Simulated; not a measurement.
# LiSm: a closer look at a trial structure, part 2 of 3

This session takes a relaxed cell of LiSm and sets out to see whether it has a gap, which orbitals make up the states near it and how charge is shared, tighten the relaxation and test it by its phonons.

DFT PBE, scalar-relativistic, plane waves, PAW; 4f electrons in the core of a trivalent norm-conserving potential. Earlier steps stand in the parts before.

## 5. Relaxing to 0.001 eV/Å, on the response runs' mesh and smearing

Contents of input.yaml:

```yaml
crystal:
  lattice:
    - [3.6768939683, 0.0, 0.0]
    - [0.0, 3.6768939683, 0.0]
    - [0.0, 0.0, 7.941688276]
  atoms:
    - { symbol: Li, position: [0.0, 0.5, 0.5847258997] }
    - { symbol: Li, position: [0.5, 0.0, 0.4152741003] }
    - { symbol: Sm, position: [0.0, 0.5, 0.1482832313] }
    - { symbol: Sm, position: [0.5, 0.0, 0.8517167687] }
basis:
  ecutwfc: 690
kpoints:
  mp_grid: { grid: [12, 12, 6] }
hamiltonian:
  xc: pbe
  pseudopotentials:
    kind: paw
    paw: { Sm: "pseudopotentials/pbe/nc/lanthanide_3plus/Sm.nc.paw" }
scf:
  occupations: { method: fermi_dirac, width: 0.15 }
output:
  forces: true
  stress: true
  eigenvalues: true
relax:
  adjacent_minimum: "off"
  f_tol: 0.001
  max_steps: 60
  cell: { stress_tol: 0.01 }
```

Launch:

```sh
$ dft run input.yaml --threads 1 --pin off --max-ram 2560MiB --backend cpu --events-out ev --progress --plain --runs-dir out
```

Log:

```text
Warning: RAYON_NUM_THREADS=1 ignored (pool sized by the plan → 1); use --threads N
Sm: read from a norm-conserving record beside PAW files; such a site has no one-centre terms, and under a hybrid no exact exchange with its core (scaled_semilocal), whatever hamiltonian.pseudopotentials.frozen_core_exchange says
band count auto-derived: 19, from the close of a first SCF at 18 (N_el = 28.0; filled up to band 14; 18 by the electrons, moments and atoms)
Engine: dft, aarch64-unknown-linux-gnu
Pseudopotentials: kind: paw
Pseudopotential: Li, paw, valence charge 3, recommended cutoff 420 eV (normal), Li.paw
Pseudopotential: Sm, nc, valence charge 11, recommended cutoff 680.284656 eV (normal), <dir>
Functional definition: PBE
  parameter kappa = 0.804
  parameter beta = 0.06672455060314922
  exchange = pbe_x(kappa = kappa, mu = beta*pi^2/3)
  correlation = pbe_c(beta = beta)
Crystal: 4 atoms, lattice volume = 107.368 Å³
Basis set: ecut = 690 eV, 4411 PW (Γ), exchange–correlation on 64×64×144 points (8 copies of the dense FFT grid, shifted against one another)
Bands: 18, of which v1, the nominal top of the filled ones, is band 14 counted from 1 (13 counted from 0)
Symmetry: 16 space group operations
Space group: P4/nmm (ITA 129), of the structure as read, at distance tolerance 4.8e-5 Å
k-points: 112 of 864
Non-local potential: Li, projectors of the file, l = 0: 3, l = 1: 2, l = 2: 1
Non-local potential: Sm, projectors of the file, l = 0: 2, l = 1: 2, l = 2: 2, l = 3: 1
PAW form: soft (Blöchl's): semilocal exchange-correlation on the pseudo side does not see the compensation charge
PAW one-centre angular grid: Li, 110 points (default); XC on 64 Gauss nodes
Initial density: superposition of atomic densities (chi_scale 0.1, normalization cell, long waves kept (reshape's long-wave potential 0.03 eV rms))
Initial wavefunctions: pseudopotential atomic-orbital guess
Functional: x = pbe(κ = 0.804, μ = 0.2195149727645171), c = pbe(β = 0.06672455060314922)
SCF iter   1: F=—  HF=-2589.842736 eV  |F-HF|=—  |Δ(HF+E_count)|=         —  Δρ=1.06e-2  dr2=2.54e-1  ethr=3.10e-3  ⟨swp⟩=6.5  Hψ=9431  notcnv=0
preconditioner: auto → Kerker (q_TF=auto, 2.181 Å⁻¹)  [metal: Δε(μ)=0.002 eV  Ē_g=2.339 eV  σ=0.150 eV  W_gap=0.00  n_scr=16 (ndim 8)  ℏωp=10.1 eV  f_vac=0.000  D(μ)=3.84/eV (n_scr^D=38)]
SCF iter   2: F=—  HF=-2589.778885 eV  |F-HF|=—  |Δ(HF+E_count)|=   6.39e-2  Δρ=6.76e-3  dr2=1.03e-1  ethr=9.07e-4  ⟨swp⟩=1.9  Hψ=3278  notcnv=0
SCF iter   3: F=—  HF=-2589.749898 eV  |F-HF|=—  |Δ(HF+E_count)|=   2.90e-2  Δρ=1.23e-3  dr2=2.40e-3  ethr=3.66e-4  ⟨swp⟩=2.3  Hψ=3499  notcnv=0
SCF iter   4: F=—  HF=-2589.749260 eV  |F-HF|=—  |Δ(HF+E_count)|=   6.38e-4  Δρ=2.87e-4  dr2=1.93e-4  ethr=8.59e-6  ⟨swp⟩=3.1  Hψ=3597  notcnv=0
SCF iter   5: F=—  HF=-2589.749236 eV  |F-HF|=—  |Δ(HF+E_count)|=   2.40e-5  Δρ=8.74e-5  dr2=1.14e-5  ethr=6.90e-7  ⟨swp⟩=2.5  Hψ=3316  notcnv=0
SCF iter   6: F=—  HF=-2589.749318 eV  |F-HF|=—  |Δ(HF+E_count)|=   8.18e-5  Δρ=2.10e-5  dr2=7.84e-7  ethr=4.09e-8  ⟨swp⟩=3.5  Hψ=3793  notcnv=0
SCF iter   7: F=-2589.749318 eV  HF=-2589.749318 eV  |F-HF|=4.00e-8  |Δ(HF+E_count)|=   5.69e-9  Δρ=4.18e-6  dr2=5.21e-8  ethr=3.57e-10  ⟨swp⟩=7.8  Hψ=10643  notcnv=0
SCF 1, on 18 bands, converged in 7 iterations: F = -2589.749318 eV; the run's SCF on all bands comes behind
Bands: 19, of which v1, the nominal top of the filled ones, is band 14 counted from 1 (13 counted from 0)
Initial density: handed on by an earlier stage of this run
iter 1 solved again at ethr=1.77e-7 eV; its pass at ethr=3.10e-3 eV (dr2=4.94e-5 eV) is discarded
SCF iter   1: F=—  HF=-2589.749318 eV  |F-HF|=—  |Δ(HF+E_count)|=         —  Δρ=4.14e-6  dr2=5.13e-8  ethr=1.77e-7  ⟨swp⟩=4.7  Hψ=17649  notcnv=0
preconditioner: auto → Kerker (q_TF=auto, 2.181 Å⁻¹)  [metal: Δε(μ)=0.007 eV  Ē_g=2.508 eV  σ=0.150 eV  W_gap=0.01  n_scr=16 (ndim 8)  ℏωp=10.1 eV  f_vac=0.000  D(μ)=3.79/eV (n_scr^D=30)]
SCF iter   2: F=-2589.749318 eV  HF=-2589.749318 eV  |F-HF|=1.23e-8  |Δ(HF+E_count)|=   2.73e-7  Δρ=2.46e-6  dr2=1.70e-8  ethr=1.83e-10  ⟨swp⟩=8.2  Hψ=11151  notcnv=0
SCF 2 converged in 2 iterations: F = -2589.749318 eV  dr2 = 1.70e-8
relax step   1: F+E_penalty+E_count = -2589.74931816 eV  Δ(F+E_penalty+E_count) = +0.000e0 eV  max|allowed force component| = 4.627e-2 eV/Å  Δτ_max = 0.0000 Å  P = +0.193 GPa  Ω = 107.368 Å³  (9 SCF iters, dr2 threshold 1.00e-7 eV, accepted)
Crystal: 4 atoms, lattice volume = 108.067 Å³
Basis set: ecut = 690 eV, 4427 PW (Γ), exchange–correlation on 64×64×144 points (8 copies of the dense FFT grid, shifted against one another)
Initial wavefunctions: those handed on with the density
iter 1 solved again at ethr=6.31e-5 eV; its pass at ethr=3.10e-3 eV (dr2=1.77e-2 eV) is discarded
SCF iter   1: F=—  HF=-2589.752402 eV  |F-HF|=—  |Δ(HF+E_count)|=         —  Δρ=1.18e-3  dr2=1.75e-2  ethr=6.31e-5  ⟨swp⟩=1.9  Hψ=13041  notcnv=0
preconditioner: auto → Kerker (q_TF=auto, 2.178 Å⁻¹)  [metal: Δε(μ)=0.012 eV  Ē_g=2.495 eV  σ=0.150 eV  W_gap=0.02  n_scr=16 (ndim 8)  ℏωp=10.1 eV  f_vac=0.000  D(μ)=3.91/eV (n_scr^D=38)]
SCF iter   2: F=—  HF=-2589.751052 eV  |F-HF|=—  |Δ(HF+E_count)|=   1.35e-3  Δρ=5.51e-4  dr2=3.97e-3  ethr=6.25e-5  ⟨swp⟩=1.2  Hψ=2174  notcnv=0
SCF iter   3: F=—  HF=-2589.750626 eV  |F-HF|=—  |Δ(HF+E_count)|=   4.26e-4  Δρ=8.71e-5  dr2=1.95e-5  ethr=1.42e-5  ⟨swp⟩=1.8  Hψ=2388  notcnv=0
SCF iter   4: F=—  HF=-2589.750700 eV  |F-HF|=—  |Δ(HF+E_count)|=   7.41e-5  Δρ=2.28e-5  dr2=1.18e-6  ethr=6.95e-8  ⟨swp⟩=2.1  Hψ=3421  notcnv=0
SCF iter   5: F=-2589.750700 eV  HF=-2589.750700 eV  |F-HF|=1.14e-8  |Δ(HF+E_count)|=   1.79e-7  Δρ=4.95e-6  dr2=3.22e-8  ethr=1.43e-9  ⟨swp⟩=8.2  Hψ=11789  notcnv=0
SCF 3 converged in 5 iterations: F = -2589.750700 eV  dr2 = 3.22e-8
relax step   2: F+E_penalty+E_count = -2589.75069995 eV  Δ(F+E_penalty+E_count) = -1.382e-3 eV  max|allowed force component| = 4.370e-2 eV/Å  Δτ_max = 0.0137 Å  P = -0.053 GPa  Ω = 108.067 Å³  energy of the carried Pulay correction = -1.155e-5 eV  (5 SCF iters, dr2 threshold 4.00e-7 eV, accepted)
Crystal: 4 atoms, lattice volume = 108.401 Å³
Basis set: ecut = 690 eV, 4443 PW (Γ), exchange–correlation on 64×64×144 points (8 copies of the dense FFT grid, shifted against one another)
iter 1 solved again at ethr=1.13e-5 eV; its pass at ethr=3.10e-3 eV (dr2=3.17e-3 eV) is discarded
SCF iter   1: F=—  HF=-2589.751547 eV  |F-HF|=—  |Δ(HF+E_count)|=         —  Δρ=5.86e-4  dr2=3.23e-3  ethr=1.13e-5  ⟨swp⟩=2.6  Hψ=13372  notcnv=0
preconditioner: auto → Kerker (q_TF=auto, 2.177 Å⁻¹)  [metal: Δε(μ)=0.006 eV  Ē_g=2.491 eV  σ=0.150 eV  W_gap=0.01  n_scr=16 (ndim 8)  ℏωp=10.1 eV  f_vac=0.000  D(μ)=3.88/eV (n_scr^D=38)]
SCF iter   2: F=—  HF=-2589.751276 eV  |F-HF|=—  |Δ(HF+E_count)|=   2.71e-4  Δρ=2.63e-4  dr2=6.23e-4  ethr=1.13e-5  ⟨swp⟩=1.4  Hψ=2192  notcnv=0
SCF iter   3: F=—  HF=-2589.751205 eV  |F-HF|=—  |Δ(HF+E_count)|=   7.16e-5  Δρ=3.86e-5  dr2=2.81e-6  ethr=2.22e-6  ⟨swp⟩=2.0  Hψ=2647  notcnv=0
SCF iter   4: F=—  HF=-2589.751283 eV  |F-HF|=—  |Δ(HF+E_count)|=   7.81e-5  Δρ=1.26e-5  dr2=8.06e-7  ethr=4.26e-10  ⟨swp⟩=8.8  Hψ=12616  notcnv=0
SCF iter   5: F=-2589.751283 eV  HF=-2589.751283 eV  |F-HF|=1.55e-8  |Δ(HF+E_count)|=   7.93e-8  Δρ=2.24e-6  dr2=2.28e-8  ethr=4.26e-10  ⟨swp⟩=3.8  Hψ=7801  notcnv=0
SCF 4 converged in 5 iterations: F = -2589.751283 eV  dr2 = 2.28e-8
relax step   3: F+E_penalty+E_count = -2589.75128253 eV  Δ(F+E_penalty+E_count) = -5.826e-4 eV  max|allowed force component| = 1.266e-2 eV/Å  Δτ_max = 0.0090 Å  P = -0.088 GPa  Ω = 108.401 Å³  energy of the carried Pulay correction = -1.705e-5 eV  (5 SCF iters, dr2 threshold 1.19e-7 eV, accepted)
Crystal: 4 atoms, lattice volume = 107.760 Å³
iter 1 solved again at ethr=7.82e-7 eV; its pass at ethr=3.10e-3 eV (dr2=2.19e-4 eV) is discarded
SCF iter   1: F=—  HF=-2589.751561 eV  |F-HF|=—  |Δ(HF+E_count)|=         —  Δρ=2.33e-4  dr2=1.82e-4  ethr=7.82e-7  ⟨swp⟩=3.0  Hψ=16226  notcnv=0
preconditioner: auto → Kerker (q_TF=auto, 2.179 Å⁻¹)  [metal: Δε(μ)=0.008 eV  Ē_g=2.500 eV  σ=0.150 eV  W_gap=0.01  n_scr=16 (ndim 8)  ℏωp=10.1 eV  f_vac=0.000  D(μ)=3.91/eV (n_scr^D=38)]
SCF iter   2: F=—  HF=-2589.751553 eV  |F-HF|=—  |Δ(HF+E_count)|=   7.55e-6  Δρ=1.36e-4  dr2=4.46e-5  ethr=6.51e-7  ⟨swp⟩=1.0  Hψ=2129  notcnv=0
SCF iter   3: F=—  HF=-2589.751631 eV  |F-HF|=—  |Δ(HF+E_count)|=   7.83e-5  Δρ=2.92e-5  dr2=1.21e-6  ethr=1.59e-7  ⟨swp⟩=1.6  Hψ=2375  notcnv=0
SCF iter   4: F=-2589.751632 eV  HF=-2589.751632 eV  |F-HF|=9.21e-10  |Δ(HF+E_count)|=   1.55e-7  Δρ=4.14e-6  dr2=1.23e-8  ethr=1.73e-10  ⟨swp⟩=5.7  Hψ=11374  notcnv=0
SCF 5 converged in 4 iterations: F = -2589.751632 eV  dr2 = 1.23e-8
relax step   4: F+E_penalty+E_count = -2589.75163159 eV  Δ(F+E_penalty+E_count) = -3.491e-4 eV  max|allowed force component| = 7.593e-3 eV/Å  Δτ_max = 0.0018 Å  P = +0.056 GPa  Ω = 107.760 Å³  energy of the carried Pulay correction = -6.480e-6 eV  (4 SCF iters, dr2 threshold 4.84e-8 eV, accepted)
Crystal: 4 atoms, lattice volume = 108.020 Å³
iter 1 solved again at ethr=2.01e-6 eV; its pass at ethr=3.10e-3 eV (dr2=5.62e-4 eV) is discarded
SCF iter   1: F=—  HF=-2589.751692 eV  |F-HF|=—  |Δ(HF+E_count)|=         —  Δρ=2.06e-4  dr2=5.59e-4  ethr=2.01e-6  ⟨swp⟩=2.6  Hψ=13107  notcnv=0
preconditioner: auto → Kerker (q_TF=auto, 2.179 Å⁻¹)  [metal: Δε(μ)=0.014 eV  Ē_g=2.496 eV  σ=0.150 eV  W_gap=0.02  n_scr=16 (ndim 8)  ℏωp=10.1 eV  f_vac=0.000  D(μ)=3.90/eV (n_scr^D=38)]
SCF iter   2: F=—  HF=-2589.751649 eV  |F-HF|=—  |Δ(HF+E_count)|=   4.29e-5  Δρ=1.02e-4  dr2=1.37e-4  ethr=1.99e-6  ⟨swp⟩=1.0  Hψ=2128  notcnv=0
SCF iter   3: F=—  HF=-2589.751637 eV  |F-HF|=—  |Δ(HF+E_count)|=   1.18e-5  Δρ=2.31e-5  dr2=1.62e-6  ethr=4.90e-7  ⟨swp⟩=1.9  Hψ=2548  notcnv=0
SCF iter   4: F=—  HF=-2589.751716 eV  |F-HF|=—  |Δ(HF+E_count)|=   7.89e-5  Δρ=5.91e-6  dr2=7.44e-8  ethr=5.77e-9  ⟨swp⟩=2.1  Hψ=3320  notcnv=0
SCF iter   5: F=-2589.751716 eV  HF=-2589.751716 eV  |F-HF|=1.88e-9  |Δ(HF+E_count)|=   9.59e-9  Δρ=1.80e-6  dr2=3.75e-9  ethr=3.00e-11  ⟨swp⟩=6.9  Hψ=10478  notcnv=0
SCF 6 converged in 5 iterations: F = -2589.751716 eV  dr2 = 3.75e-9
relax step   5: F+E_penalty+E_count = -2589.75171601 eV  Δ(F+E_penalty+E_count) = -8.442e-5 eV  max|allowed force component| = 9.718e-4 eV/Å  Δτ_max = 0.0050 Å  P = +0.007 GPa  Ω = 108.020 Å³  energy of the carried Pulay correction = -1.078e-5 eV  (5 SCF iters, dr2 threshold 8.41e-9 eV, accepted)
Crystal: 4 atoms, lattice volume = 108.049 Å³
iter 1 solved again at ethr=2.04e-9 eV; its pass at ethr=3.10e-3 eV (dr2=5.70e-7 eV) is discarded
SCF iter   1: F=—  HF=-2589.751712 eV  |F-HF|=—  |Δ(HF+E_count)|=         —  Δρ=1.04e-5  dr2=2.75e-7  ethr=2.04e-9  ⟨swp⟩=4.0  Hψ=15524  notcnv=0
preconditioner: auto → Kerker (q_TF=auto, 2.178 Å⁻¹)  [metal: Δε(μ)=0.007 eV  Ē_g=2.497 eV  σ=0.150 eV  W_gap=0.01  n_scr=16 (ndim 8)  ℏωp=10.1 eV  f_vac=0.000  D(μ)=3.91/eV (n_scr^D=38)]
SCF iter   2: F=—  HF=-2589.751717 eV  |F-HF|=—  |Δ(HF+E_count)|=   5.16e-6  Δρ=6.36e-6  dr2=9.23e-8  ethr=9.81e-10  ⟨swp⟩=1.7  Hψ=2833  notcnv=0
SCF iter   3: F=—  HF=-2589.751717 eV  |F-HF|=—  |Δ(HF+E_count)|=   3.28e-9  Δρ=1.12e-6  dr2=2.10e-9  ethr=3.30e-10  ⟨swp⟩=2.1  Hψ=2608  notcnv=0
SCF iter   4: F=-2589.751717 eV  HF=-2589.751717 eV  |F-HF|=2.27e-11  |Δ(HF+E_count)|=  3.22e-10  Δρ=2.40e-7  dr2=7.59e-11  ethr=1.31e-12  ⟨swp⟩=5.8  Hψ=8830  notcnv=0
SCF 7 converged in 4 iterations: F = -2589.751717 eV  dr2 = 7.59e-11
relax step   6: F+E_penalty+E_count = -2589.75171697 eV  Δ(F+E_penalty+E_count) = -9.547e-7 eV  max|allowed force component| = 4.392e-5 eV/Å  Δτ_max = 0.0001 Å  P = -0.000 GPa  Ω = 108.049 Å³  energy of the carried Pulay correction = -1.126e-5 eV  (4 SCF iters, dr2 threshold 3.67e-10 eV, accepted)
Initial wavefunctions: pseudopotential atomic-orbital guess (no wavefunctions were taken with the density)
iter 1 solved again at ethr=1.42e-7 eV; its pass at ethr=3.10e-3 eV (dr2=3.98e-5 eV) is discarded
SCF iter   1: F=—  HF=-2589.751652 eV  |F-HF|=—  |Δ(HF+E_count)|=         —  Δρ=2.75e-5  dr2=1.65e-8  ethr=1.42e-7  ⟨swp⟩=4.9  Hψ=17857  notcnv=0
eigensolver tolerance schedule: the retry pair's looser diagonalisation over-reported the residual by 2419.80 of it (diagonalisation noise at 0.12 of the residual, at the tolerance the schedule requests for it); recorded, not acted on — ethr = c·dr2/N_el stays at c = 1.0e-1
SCF iter   2: F=—  HF=-2589.751739 eV  |F-HF|=—  |Δ(HF+E_count)|=   8.72e-5  Δρ=1.38e-5  dr2=3.49e-9  ethr=5.88e-11  ⟨swp⟩=3.6  Hψ=5356  notcnv=0
SCF iter   3: F=—  HF=-2589.751741 eV  |F-HF|=—  |Δ(HF+E_count)|=   1.64e-6  Δρ=1.70e-6  dr2=2.97e-10  ethr=1.25e-11  ⟨swp⟩=2.0  Hψ=3870  notcnv=0
SCF iter   4: F=—  HF=-2589.751741 eV  |F-HF|=—  |Δ(HF+E_count)|=   2.41e-8  Δρ=1.43e-7  dr2=3.68e-11  ethr=1.06e-12  ⟨swp⟩=2.0  Hψ=3690  notcnv=0
SCF iter   5: F=—  HF=-2589.751741 eV  |F-HF|=—  |Δ(HF+E_count)|=  9.96e-11  Δρ=3.83e-8  dr2=1.99e-12  ethr=1.00e-12  ⟨swp⟩=1.0  Hψ=2128  notcnv=0
SCF iter   6: F=-2589.751741 eV  HF=-2589.751741 eV  |F-HF|=4.55e-13  |Δ(HF+E_count)|=    0.00e0  Δρ=8.30e-9  dr2=7.04e-14  ethr=1.00e-12  ⟨swp⟩=6.3  Hψ=9674  notcnv=0
SCF 8 converged in 6 iterations: F = -2589.751741 eV  dr2 = 7.04e-14
relax step   7: F+E_penalty+E_count = -2589.75174082 eV  Δ(F+E_penalty+E_count) = -2.386e-5 eV  max|allowed force component| = 4.178e-5 eV/Å  Δτ_max = 0.0000 Å  P = +0.001 GPa  Ω = 108.049 Å³  stress off target by 3.21e-3 GPa  SCF on the basis re-selected at this cell (its energy is not comparable with the rows above)  (6 SCF iters)
basis re-selected at this cell: Δ(F+E_penalty+E_count) = -2.386e-5 eV, ΔP = +0.001 GPa vs the last step (what re-selecting the basis moved, of the pressure what is left beyond the Pulay correction that the steps carried, after the strain that the cell walked since its last selection, with what the two solves' SCF thresholds leave and, on support functions, any second-order correction that the steps lacked; it is no measure of the basis error at this ecutwfc). This SCF's stress stands 3.21e-3 GPa from its target on what of the cell is left free (relax.cell.stress_tol is 1.00e-2 GPa) and its largest allowed force component is 4.18e-5 eV/Å (relax.f_tol is 1.00e-3 eV/Å): within both
SCF converged after 6 iterations
Free energy (F): -2589.751741 eV
Harris-Foulkes:  -2589.751741 eV  (|F-HF|=4.55e-13)
Internal energy: -2589.462988 eV  (E = F + TS)
E sigma→0 (E₀):  -2589.607364 eV
Entropy (-TS):   -0.288753 eV (-72.188 meV/atom)
Fermi energy:    6.956140 eV
--- Per-component energies (eV) ---
  E_band       = -410.043337
  E_kinetic    = 560.970909
  E_local      = -1491.606735  (includes V_loc(G=0)·N_el)
  E_nonlocal   = -0.687379
  E_hartree    = 472.422793
  E_xc         = -562.466447
  E_vxc        = -398.313248  (∫ρ·V_xc dr)
  E_paw        = -42.048258  (= ΣΔE_a)
  E_vpaw       = -25.252366  (= ΣTr[D̂ρ^β])
  E_aug_tail   = -0.000105  (compensation charges beyond the density's cutoff)
  E_ewald      = -1526.047767
  E_smearing   = -0.288753  (= −TS)
  E_closure    = -0.000000  (closes the sum)
  Σ components = -2589.751741   (vs F -2589.751741, Δ=0.00e0)
--- Forces (eV/Å), atoms counted from 1 ---
  atom   1  Li     0.00000000     0.00000000     0.00004047
  atom   2  Li    -0.00000000     0.00000000    -0.00004047
  atom   3  Sm    -0.00000000    -0.00000000     0.00004178
  atom   4  Sm     0.00000000     0.00000000    -0.00004178
  max |Σ_I F_I| component: 2.17e-19 eV/Å
--- Stress (GPa, compression-positive) ---
       -0.000351      -0.000000       0.000000
       -0.000000      -0.000351      -0.000000
        0.000000      -0.000000       0.003210
  P = ⅓ Tr σ = 0.0008 GPa (0.008 kbar)
--- Band table (eV; the first three rows and the last of 112) ---
  k-point 0: bands = ["-39.3136", "-39.2927", "-34.1878", "-34.1042", "-13.8368", "-13.4414", "-13.4414", "-13.3682", "-13.2229", "-13.2229", "2.9074", "4.7563", "5.5042", "6.1605", "7.2356", "7.8856", "8.9818", "8.9818", "10.0319"]
  k-point 1: bands = ["-39.3136", "-39.2927", "-34.1878", "-34.1042", "-13.8365", "-13.4414", "-13.4414", "-13.3684", "-13.2229", "-13.2229", "2.9750", "4.5566", "5.4903", "6.1642", "7.5034", "7.8750", "9.0173", "9.0173", "10.0431"]
  k-point 2: bands = ["-39.3136", "-39.2927", "-34.1878", "-34.1042", "-13.8361", "-13.4414", "-13.4414", "-13.3689", "-13.2229", "-13.2229", "3.1586", "4.1565", "5.4755", "6.1716", "7.8538", "8.0237", "9.0993", "9.0993", "10.0677"]
  k-point 111: bands = ["-39.3017", "-39.3017", "-34.0915", "-34.0915", "-13.8864", "-13.8864", "-13.5413", "-13.5413", "-13.5076", "-13.5076", "5.5554", "5.5554", "6.5296", "6.5296", "6.8783", "6.8783", "8.9869", "8.9869", "10.2555"]
--- Relaxed structure (6 steps of the walk, 6 accepted, 1 SCFs on fresh bases) ---
  F+E_penalty+E_count = -2589.75174082 eV   max|allowed force component| = 4.178e-5 eV/Å   (the final SCF, on the basis selected at the relaxed cell)
  cell:  # Å, volume = 108.0495 Å³
    - [3.6591974262836264, 5.2147235096578e-34, -4.283524733062842e-34]
    - [5.2147235096578e-34, 3.6591974262836264, -2.3280015668115178e-34]
    - [-5.631627651303595e-34, -5.0282284202513056e-34, 8.069582248457467]
  atoms:
    - { symbol: Li, position: [5.008768948259562e-34, 0.49999999999999994, 0.5830318198817476] }
    - { symbol: Li, position: [0.49999999999999994, 5.422072097217307e-36, 0.41696818011825226] }
    - { symbol: Sm, position: [-3.993920682472919e-34, 0.49999999999999994, 0.14887405912867296] }
    - { symbol: Sm, position: [0.49999999999999994, -1.2583299395428803e-35, 0.8511259408713269] }
```

Run time: 3 min. Hardware: 1 thread of Arm Neoverse V1, shared host; peak memory 0.66 GiB.

The steps of the relaxation:

| step | E - E(step 1) (eV/cell) | largest force component (eV/Å) | pressure (GPa) | volume (Å³) |
| --- | --- | --- | --- | --- |
| 1 | 0.0000 | 0.0463 | 0.19 | 107.37 |
| 2 | -0.0014 | 0.0437 | -0.05 | 108.07 |
| 3 | -0.0020 | 0.0127 | -0.09 | 108.40 |
| 4 | -0.0023 | 0.0076 | 0.06 | 107.76 |
| 5 | -0.0024 | 0.0010 | 0.01 | 108.02 |
| 6 | -0.0024 | 0.0000 | 0.00 | 108.05 |
| 7 | -0.0024 | 0.0000 | 0.00 | 108.05 |

Step 1 is the start. Step 7 repeats the geometry before it on a plane-wave basis chosen anew for that cell, so its energy need not be comparable with the rows above.

|  | before | after | change |
| --- | --- | --- | --- |
| a (Å) | 3.677 | 3.659 | -0.5 % |
| b (Å) | 3.677 | 3.659 | -0.5 % |
| c (Å) | 7.942 | 8.070 | +1.6 % |
| volume (Å³/atom) | 26.84 | 27.01 | +0.6 % |
| shortest distance (Å) | 2.928 | 2.914 | -0.5 % |
| space group (0.01 Å) | P4/nmm | P4/nmm | same |

Forces and stress were held to the start's 16 operations: a distortion of lower symmetry was not tested.

(Continued in part 3 of 3.)
